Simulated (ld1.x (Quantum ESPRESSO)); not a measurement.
# Changing the settings of a PAW potential for Ac

Aim: generate and test one potential in full, then change one design choice at a time and see what happens to hardness, ghosts and transferability.

Program: ld1.x (Quantum ESPRESSO) 7.5. Reference atom: PBE, scalar-relativistic, spherical and spin-unpolarised. All values are calculated.

### 1 Settings

Typed settings, in words:

```
element                 : actinium (Ac, Z = 89)
type                    : PAW
frozen core             : [Xe] 4f14 5d10
valence charge          : 11
reference configuration : 6s2 6p6 6d1 7s2 7p0
partial waves           : 6s (bound): rcut 2.60, rcutus 3.20 bohr; 7s (bound): rcut 2.60, rcutus 3.20 bohr; 6p (bound): rcut 2.80, rcutus 3.10 bohr; 7p (bound, empty): rcut 2.80, rcutus 3.10 bohr; 6d (bound): rcut 3.50, rcutus 4.35 bohr; 6d channel at 0.3 Ry: rcut 3.50, rcutus 4.35 bohr; 5f channel at -0.1 Ry: rcut 4.50, rcutus 5.05 bohr; 5f channel at 2.6 Ry: rcut 4.50, rcutus 5.05 bohr
local potential         : all-electron potential smoothed inside 4.15 bohr (lloc = -2)
core correction         : Bessel-smoothed model core, default radius (core density twice the valence density)
augmentation charge     : PSQ, inside the norm-conserving radii
```

### 2 Generation of the first potential

Input file Ac.in:

```
 &input
   title='Ac', zed=89., rel=1, dft='PBE', iswitch=3,
   config='[Rn] 5f-2 6d1 7s2 7p0',
   nld=4, rlderiv=5.45, eminld=-5.0, emaxld=5.0, deld=0.02
 /
 &inputp
   pseudotype=3, lpaw=.true., tm=.true., lloc=-2, rcloc=4.15,
   nlcc=.true., new_core_ps=.true.,
   which_augfun='PSQ', rmatch_augfun_nc=.true.,
   file_pseudopw='Ac.UPF', file_wfcaegen='ae.wfc', file_wfcncgen='nc.wfc', file_beta='beta', file_chi='chi', file_wfcusgen='us.wfc'
 /
8
6S  1  0   2.00   0.00  2.60  3.20  0.0
7S  2  0   2.00   0.00  2.60  3.20  0.0
6P  2  1   6.00   0.00  2.80  3.10  0.0
7P  3  1   0.00   0.00  2.80  3.10  0.0
6D  3  2   1.00   0.00  3.50  4.35  0.0
6D  3  2   0.00   0.30  3.50  4.35  0.0
5F  4  3  -2.00  -0.10  4.50  5.05  0.0
5F  4  3  -2.00   2.60  4.50  5.05  0.0
 &test
   configts(1)='6s2 6p6 6d1 7s2 7p0'
 /
```

Started as:

```sh
$ ld1.x < Ac.in > Ac.out
```

Output in Ac.out (without the banner and most projector matrices):

```text
     Program LD1 v.7.5
     --------------------------- All-electron run ----------------------------

     Ac
     scalar relativistic calculation

     atomic number is 89.00
     dft =PBE   lsd =0 sic =0 latt =0  beta=0.20 tr2=1.0E-14
     Exchange-correlation= PBE
                           (   1   4   3   4   0   0   0)
     mesh =1289 r(mesh) = 100.62127 a.u. xmin = -7.00 dx = 0.01250
     1 Ry =  13.60569312 eV, c = 137.03599908

     n l     nl                  e(Ry)          e(Ha)          e(eV)
     1 0     1S 1( 2.00)     -7873.5173     -3936.7586   -107124.6601
     2 0     2S 1( 2.00)     -1453.4931      -726.7466    -19775.7817
     2 1     2P 1( 6.00)     -1219.9261      -609.9631    -16597.9405
     3 0     3S 1( 2.00)      -362.4540      -181.2270     -4931.4373
     3 1     3P 1( 6.00)      -297.0770      -148.5385     -4041.9378
     4 0     4S 1( 2.00)       -90.0625       -45.0313     -1225.3629
     4 1     4P 1( 6.00)       -68.6904       -34.3452      -934.5801
     3 2     3D 1(10.00)      -237.6221      -118.8111     -3233.0140
     5 0     5S 1( 2.00)       -19.3143        -9.6571      -262.7838
     5 1     5P 1( 6.00)       -12.8720        -6.4360      -175.1327
     4 2     4D 1(10.00)       -46.2487       -23.1244      -629.2460
     6 0     6S 1( 2.00)        -2.9832        -1.4916       -40.5879
     5 2     5D 1(10.00)        -5.8894        -2.9447       -80.1288
     4 3     4F 1(14.00)       -22.1056       -11.0528      -300.7615
     6 1     6P 1( 6.00)        -1.4789        -0.7394       -20.1211
     6 2     6D 1( 1.00)        -0.1655        -0.0828        -2.2521
     7 0     7S 1( 2.00)        -0.2899        -0.1450        -3.9448
     7 1     7P 1( 0.00)        -0.0870        -0.0435        -1.1843

     final scf error:  8.0E-15 reached in  30 iterations

     Etot =  -51407.762214 Ry,  -25703.881107 Ha, -699438.236826 eV

     Ekin =   59735.427838 Ry,   29867.713919 Ha,  812741.899737 eV
     Encl = -129524.662602 Ry,  -64762.331301 Ha,-1762272.811219 eV
     Eh   =   19271.067127 Ry,    9635.533563 Ha,  262196.225477 eV
     Exc  =    -889.594577 Ry,    -444.797289 Ha,  -12103.550820 eV

     normalization and overlap integrals

     s(1S/1S) =  1.000000  <r> =   0.0143  <r2> =    0.0003  r(max) =   0.0086
     s(2S/2S) =  1.000000  <r> =   0.0602  <r2> =    0.0043  r(max) =   0.0510
     s(2P/2P) =  1.000000  <r> =   0.0556  <r2> =    0.0038  r(max) =   0.0428
     s(3S/3S) =  1.000000  <r> =   0.1552  <r2> =    0.0276  r(max) =   0.1439
     s(3P/3P) =  1.000000  <r> =   0.1588  <r2> =    0.0293  r(max) =   0.1457
     s(4S/4S) =  1.000000  <r> =   0.3376  <r2> =    0.1286  r(max) =   0.3203
     s(4P/4P) =  1.000000  <r> =   0.3625  <r2> =    0.1492  r(max) =   0.3409
     s(3D/3D) =  1.000000  <r> =   0.1442  <r2> =    0.0243  r(max) =   0.1193
     s(5S/5S) =  1.000000  <r> =   0.7140  <r2> =    0.5696  r(max) =   0.6780
     s(5P/5P) =  1.000000  <r> =   0.8047  <r2> =    0.7266  r(max) =   0.7493
     s(4D/4D) =  1.000000  <r> =   0.3773  <r2> =    0.1639  r(max) =   0.3452
     s(6S/6S) =  1.000000  <r> =   1.5994  <r2> =    2.8576  r(max) =   1.4533
     s(5D/5D) =  1.000000  <r> =   0.9607  <r2> =    1.0495  r(max) =   0.8597
     s(4F/4F) =  1.000000  <r> =   0.3787  <r2> =    0.1688  r(max) =   0.3009
     s(6P/6P) =  1.000000  <r> =   1.9756  <r2> =    4.3956  r(max) =   1.7531
     s(6D/6D) =  1.000000  <r> =   3.5567  <r2> =   15.1206  r(max) =   2.6482
     s(7S/7S) =  1.000000  <r> =   4.3386  <r2> =   21.2421  r(max) =   3.7579
     s(7P/7P) =  1.000000  <r> =   6.3304  <r2> =   45.8454  r(max) =   5.2011

     ------------------------ End of All-electron run ------------------------

     --------------------- Generating PAW atomic setup --------------------

      Generating local potential from pseudized AE potential:
      Matching radius rcloc =   4.1500
      Enforcing V''(0)=0 (lloc=-2)

      Local pseudo, rcloc= 4.102 Estimated cut-off energy=     1.84 Ry

      Computing core charge for nlcc:

       r > 1.30 : true rho core
      Core charge pseudized with two Bessel functions
      Integrated core pseudo-charge :  24.31
      Wfc-us  6S rcutus= 3.194  Estimated cut-off energy=     5.79 Ry
      Wfc-us  7S rcutus= 3.194  Estimated cut-off energy=    11.74 Ry
      Wfc-us  6P rcutus= 3.115  Estimated cut-off energy=     8.87 Ry
      Wfc-us  7P rcutus= 3.115  Estimated cut-off energy=    16.36 Ry
      Wfc-us  6D rcutus= 4.312  Estimated cut-off energy=     6.25 Ry
      Wfc-us  6D rcutus= 4.312  Estimated cut-off energy=    10.67 Ry
      Wfc-us  5F rcutus= 5.010  Estimated cut-off energy=     5.67 Ry
      Wfc-us  5F rcutus= 5.010  Estimated cut-off energy=     6.71 Ry

     Required augmentation: PSQ   radius:    5.050000

     Q pseudized with Bessel functions
     Expected ecutrho=      48.9698 due to l1=  1   l2=  3

     Estimated PAW energy = -937.452346 Ryd

     The PAW screened D coefficients
    -2.71277    -0.42219     0.00000     0.00000     0.00000     0.00000
     0.00000     0.00000
    -0.42219    -0.97283     0.00000     0.00000     0.00000     0.00000
     0.00000     0.00000
     0.00000     0.00000    -1.81542    -0.53974     0.00000     0.00000
     0.00000     0.00000
     0.00000     0.00000    -0.53974    -0.45681     0.00000     0.00000
     0.00000     0.00000
     0.00000     0.00000     0.00000     0.00000    -0.28302    -0.24100
     0.00000     0.00000
     0.00000     0.00000     0.00000     0.00000    -0.24100    -0.38141
     0.00000     0.00000
     0.00000     0.00000     0.00000     0.00000     0.00000     0.00000
    -0.03829     0.02295
     0.00000     0.00000     0.00000     0.00000     0.00000     0.00000
     0.02295     0.23495

     The PAW descreened D coefficients (US)
    -2.36431    -0.97312     0.00000     0.00000     0.00000     0.00000
     0.00000     0.00000
    -0.97312    -1.74818     0.00000     0.00000     0.00000     0.00000
     0.00000     0.00000
     0.00000     0.00000    -1.51635    -0.67391     0.00000     0.00000
     0.00000     0.00000
     0.00000     0.00000    -0.67391    -0.60546     0.00000     0.00000
     0.00000     0.00000
     0.00000     0.00000     0.00000     0.00000    -0.06262    -0.10134
     0.00000     0.00000
     0.00000     0.00000     0.00000     0.00000    -0.10134    -0.39440
     0.00000     0.00000
     0.00000     0.00000     0.00000     0.00000     0.00000     0.00000
     0.11165     0.00407
     0.00000     0.00000     0.00000     0.00000     0.00000     0.00000
     0.00407     0.53965

     ------------------- End of pseudopotential generation -------------------

     [... the all-electron block is printed once more ...]


     Computing logarithmic derivative in   5.43377
     Computing logarithmic derivative in   5.43377
     Computing the partial wave expansion
     R is outside the sphere for l=    0 j= 0.00
     R is outside the sphere for l=    0 j= 0.00
     R is outside the sphere for l=    1 j= 0.00
     R is outside the sphere for l=    1 j= 0.00
     R is outside the sphere for l=    2 j= 0.00
     R is outside the sphere for l=    2 j= 0.00
     R is outside the sphere for l=    3 j= 0.00
     R is outside the sphere for l=    3 j= 0.00

     ---------------------- Testing the pseudopotential ----------------------

     Ac
     scalar relativistic calculation

     atomic number is 89.00   valence charge is 11.00
     dft = SLA  PW   PBX  PBC   lsd =0 sic =0 latt =0  beta=0.20 tr2=1.0E-14
     mesh =1289 r(mesh) = 100.62127 xmin = -7.00 dx = 0.01250

     n l     nl             e AE (Ry)        e PS (Ry)    De AE-PS (Ry)
     1 0     6S   1( 2.00)       -2.98315       -2.98313       -0.00003
     2 1     6P   1( 6.00)       -1.47887       -1.47885       -0.00002
     3 2     6D   1( 1.00)       -0.16552       -0.16552       -0.00001
     2 0     7S   1( 2.00)       -0.28994       -0.28993       -0.00000
     3 1     7P   1( 0.00)       -0.08705       -0.08705       -0.00000

     eps = 2.7E-17  iter =  6

     Etot =  -51407.762214 Ry,  -25703.881107 Ha, -699438.236826 eV
     Etotps =  -937.452346 Ry,    -468.726173 Ha,  -12754.688936 eV

     Ekin =     122.064263 Ry,      61.032131 Ha,    1660.768899 eV
     Encl =    -215.853578 Ry,    -107.926789 Ha,   -2936.837548 eV
     Ehrt =      45.931644 Ry,      22.965822 Ha,     624.931858 eV
     Ecxc =    -889.594674 Ry,    -444.797337 Ha,  -12103.552144 eV
     (Ecc =     -60.116036 Ry,     -30.058018 Ha,    -817.920334 eV)

     ---------------------- End of pseudopotential test ----------------------
```

It took 2.6 s on 1 thread of Neoverse-V2, shared host. This counts the later configuration tests of the new file too.

All-electron and pseudo partial waves u(r) = r·R(r), from the program's wave files:

```tsv
r (bohr)	7p AE	7p PS
0.252	-0.0725	-0.0399
0.505	0.0762	-0.1449
0.758	0.0908	-0.2751
1.010	-0.0453	-0.3819
1.262	-0.1562	-0.4294
1.515	-0.1959	-0.4038
1.768	-0.1752	-0.3170
2.020	-0.1172	-0.1978
2.272	-0.0413	-0.0757
2.525	0.0399	0.0309
2.778	0.1181	0.1174
3.030	0.1892	0.1892
3.282	0.2514	0.2514
3.535	0.3046	0.3046
3.788	0.3485	0.3485
4.040	0.3832	0.3832
4.292	0.4096	0.4096
4.545	0.4285	0.4285
4.798	0.4405	0.4405
5.050	0.4466	0.4466
5.302	0.4475	0.4475
5.555	0.4443	0.4443
5.808	0.4377	0.4377
6.060	0.4284	0.4284
6.312	0.4172	0.4172
6.565	0.4043	0.4043
```

### 3 Configuration tests

Input file Ac.test.in:

```
 &input
   title='Ac', zed=89., rel=1, dft='PBE', iswitch=2,
   config='[Rn] 5f-2 6d1 7s2 7p0'
 /
 &test
   file_pseudo='Ac.UPF', nconf=8,
   configts(1)='6s2 6p6 6d1 7s2 7p0',
   configts(2)='6s2 6p6 6d1 7s1 7p0',
   configts(3)='6s2 6p6 6d1 7s0 7p0',
   configts(4)='6s2 6p6 6d0 7s0 7p0',
   configts(5)='6s2 6p6 6d1 7s1.5 7p0',
   configts(6)='6s2 6p6 6d1 7s0 7p2',
   configts(7)='6s2 6p6 6d0 7s2 7p0',
   configts(8)='6s2 6p6 6d1.5 7s1.5 7p0'
 /
```

Started as:

```sh
$ ld1.x < Ac.test.in > Ac.test.out
```

Ac.test.out, the pseudopotential blocks, each with the warnings that came before it:

```text
     ---------------------- Testing the pseudopotential ----------------------

     Ac
     scalar relativistic calculation

     atomic number is 89.00   valence charge is 11.00
     dft =SLA  PW   PBX  PBC   lsd =0 sic =0 latt =0  beta=0.20 tr2=1.0E-14
     mesh =1289 r(mesh) = 100.62127 xmin = -7.00 dx = 0.01250

     n l     nl             e AE (Ry)        e PS (Ry)    De AE-PS (Ry)
     1 0     6S   1( 2.00)       -2.98315       -2.98313       -0.00003
     2 1     6P   1( 6.00)       -1.47887       -1.47885       -0.00002
     3 2     6D   1( 1.00)       -0.16552       -0.16552       -0.00001
     2 0     7S   1( 2.00)       -0.28994       -0.28993       -0.00000
     3 1     7P   1( 0.00)       -0.08705       -0.08705       -0.00000

     eps = 2.8E-17  iter =  6

     Etot =  -51407.762214 Ry,  -25703.881107 Ha, -699438.236826 eV
     Etotps =  -937.452346 Ry,    -468.726173 Ha,  -12754.688936 eV

     Ekin =     122.064263 Ry,      61.032131 Ha,    1660.768899 eV
     Encl =    -215.853578 Ry,    -107.926789 Ha,   -2936.837548 eV
     Ehrt =      45.931644 Ry,      22.965822 Ha,     624.931858 eV
     Ecxc =    -889.594674 Ry,    -444.797337 Ha,  -12103.552144 eV
     (Ecc =     -60.116036 Ry,     -30.058018 Ha,    -817.920334 eV)

     ---------------------- End of pseudopotential test ----------------------

     BEWARE! Errors in PS-KS equations
     Warning: n=1, l=0 expected 0 nodes, found 1
     Warning: n=2, l=0 expected 1 nodes, found 3
     Warning: n=2, l=1 expected 0 nodes, found 1
     ---------------------- Testing the pseudopotential ----------------------

     Ac
     [...]
     n l     nl             e AE (Ry)        e PS (Ry)    De AE-PS (Ry)
     1 0     6S   1( 2.00)       -3.40813       -3.40813        0.00000
     2 1     6P   1( 6.00)       -1.90167       -2.29773        0.39606  !
     3 2     6D   1( 1.00)       -0.54736       -0.55205        0.00469
     2 0     7S   1( 1.00)       -0.63738       -0.83285        0.19547  !
     3 1     7P   1( 0.00)       -0.37786       -0.37786        0.00000

     eps = 2.8E-22  iter =  6

     Etot =  -51407.302175 Ry,  -25703.651087 Ha, -699431.977668 eV
     Etotps =  -899.630174 Ry,    -449.815087 Ha,  -12240.092072 eV
     dEtot_ae =       0.460040 Ry
     dEtot_ps =      37.822172 Ry,   Delta E=     -37.362132 Ry

     [...]
     ---------------------- End of pseudopotential test ----------------------

     BEWARE! Errors in PS-KS equations
     ---------------------- Testing the pseudopotential ----------------------

     Ac
     [...]
     n l     nl             e AE (Ry)        e PS (Ry)    De AE-PS (Ry)
     1 0     6S   1( 2.00)       -3.90100       -3.90100        0.00000
     2 1     6P   1( 6.00)       -2.38775       -2.38775        0.00000
     3 2     6D   1( 1.00)       -0.98186       -0.98842        0.00657  !
     2 0     7S   1( 0.00)       -1.02311       -1.02311        0.00000
     3 1     7P   1( 0.00)       -0.70823       -0.70823        0.00000

     eps = 1.8E-23  iter =  4

     Etot =  -51406.475331 Ry,  -25703.237666 Ha, -699420.727891 eV
     Etotps =  -900.759558 Ry,    -450.379779 Ha,  -12255.458121 eV
     dEtot_ae =       1.286883 Ry
     dEtot_ps =      36.692788 Ry,   Delta E=     -35.405905 Ry

     [...]
     ---------------------- End of pseudopotential test ----------------------

     BEWARE! Errors in PS-KS equations
     ---------------------- Testing the pseudopotential ----------------------

     Ac
     [...]
     n l     nl             e AE (Ry)        e PS (Ry)    De AE-PS (Ry)
     1 0     6S   1( 2.00)       -4.56986       -4.56986        0.00000
     2 1     6P   1( 6.00)       -3.03126       -3.03126        0.00000
     3 2     6D   1( 0.00)       -1.53791       -1.53791        0.00000
     2 0     7S   1( 0.00)       -1.49917       -1.49917        0.00000
     3 1     7P   1( 0.00)       -1.10854       -1.10854        0.00000

     eps = 1.1E-30  iter =  3

     Etot =  -51405.219910 Ry,  -25702.609955 Ha, -699403.647020 eV
     Etotps =  -904.969917 Ry,    -452.484958 Ha,  -12312.742976 eV
     dEtot_ae =       2.542304 Ry
     dEtot_ps =      32.482429 Ry,   Delta E=     -29.940125 Ry

     [...]
     ---------------------- End of pseudopotential test ----------------------
```

7 tests gave no usable energy difference (6s2 6p6 6d1 7s1 7p0; 6s2 6p6 6d1 7s0 7p0; 6s2 6p6 6d0 7s0 7p0; 6s2 6p6 6d1 7s1.5 7p0; others); the test run stopped with "negative rho".

### 4 Scattering by logarithmic derivatives

Taken from the files of the generation run. The phase is arctan(r·u′/u) with u = r·R, unwrapped, with energies in Ry. A pole is an energy at which the radial function vanishes at the test radius. The pseudo phase is shifted by a multiple of π to meet the all-electron one at the reference energy. Levels narrower than the energy grid can be missing from the poles. The last column is the largest difference on the grid between −1 and +1 Ry.

```tsv
channel	radius (bohr)	reference (Ry)	poles AE	poles PS	window around the reference with phases within 0.05 rad (Ry)	largest difference near zero (rad)
s	5.43	-0.29	-2.99, -0.06, 1.86, 4.79	-2.99, -0.05, 1.86, 4.57	below 3.0	0.016
p	5.43	-0.09	-1.46, 0.46, 2.60	-1.46, 0.46, 2.66	below 1.3	0.003
d	5.43	-0.17	-0.07, 1.38, 3.80	-0.07, 1.37, 3.70	below 2.2	0.002
f	5.43	-0.10	0.03, 1.11, 2.96	0.22, 2.87	below -0.1	2.740
```

Phases (rad) along the scan:

```tsv
E (Ry)	f AE	f PS	d AE	d PS
-5.00	1.490	1.490	1.488	1.488
-4.48	1.485	1.486	1.483	1.483
-3.96	1.480	1.481	1.477	1.477
-3.44	1.474	1.475	1.470	1.470
-2.92	1.466	1.467	1.462	1.462
-2.40	1.456	1.458	1.450	1.450
-1.88	1.442	1.445	1.433	1.433
-1.36	1.421	1.427	1.407	1.407
-0.84	1.387	1.397	1.354	1.354
-0.32	1.304	1.318	1.040	1.040
0.20	-1.996	-1.544	-1.869	-1.869
0.72	-4.424	-1.805	-4.239	-4.241
1.24	-4.760	-2.145	-4.675	-4.677
1.76	-5.139	-4.060	-4.801	-4.809
2.28	-7.659	-4.554	-5.134	-5.262
2.80	-7.829	-4.694	-7.609	-7.661
3.32	-7.909	-5.082	-7.795	-7.808
3.84	-8.067	-7.722	-7.858	-7.868
4.36	-10.592	-7.808	-7.914	-7.923
4.88	-10.912	-7.845	-8.025	-8.039
```

### 5 Cutoff and ghost test in a Bessel basis

A separate test, outside the generator: the pseudo-atom's Hamiltonian at the reference potential is diagonalised in spherical Bessel functions j_l(qr) that vanish at 20 bohr, with q² up to the cutoff.

All-electron valence levels (Ry): 6s -2.9832, 7s -0.2899, 6p -1.4789, 7p -0.0871, 6d -0.1655. The lowest levels of each channel (Ry) by cutoff; the last column sums, over occupied levels, occupation times the distance from the level at 400 Ry. A positive value at high cutoff is not a bound level.

```tsv
cutoff (Ry)	s #1	s #2	p #1	p #2	d #1	f #1	Σ f·Δε (mRy)
8	-2.9829	-0.2854	-1.4781	-0.0756	-0.1655	0.0632	14.5
10	-2.9831	-0.2895	-1.4786	-0.0818	-0.1655	0.0632	2.9
12	-2.9831	-0.2896	-1.4787	-0.0859	-0.1655	0.0632	2.0
15	-2.9831	-0.2898	-1.4788	-0.0868	-0.1655	0.0632	0.7
18	-2.9832	-0.2899	-1.4788	-0.0869	-0.1655	0.0632	0.2
21	-2.9832	-0.2899	-1.4789	-0.0869	-0.1655	0.0632	0.2
400	-2.9832	-0.2899	-1.4789	-0.0870	-0.1655	0.0632	0.0
```

The sum stays within 10 mRy from 10 Ry and within 1 mRy from 15 Ry. The sum leaves out empty levels, which can need more. Ghost test: no level below the all-electron spectrum of its channel (s, p, d, f tested).

[end of part 1 of 2]
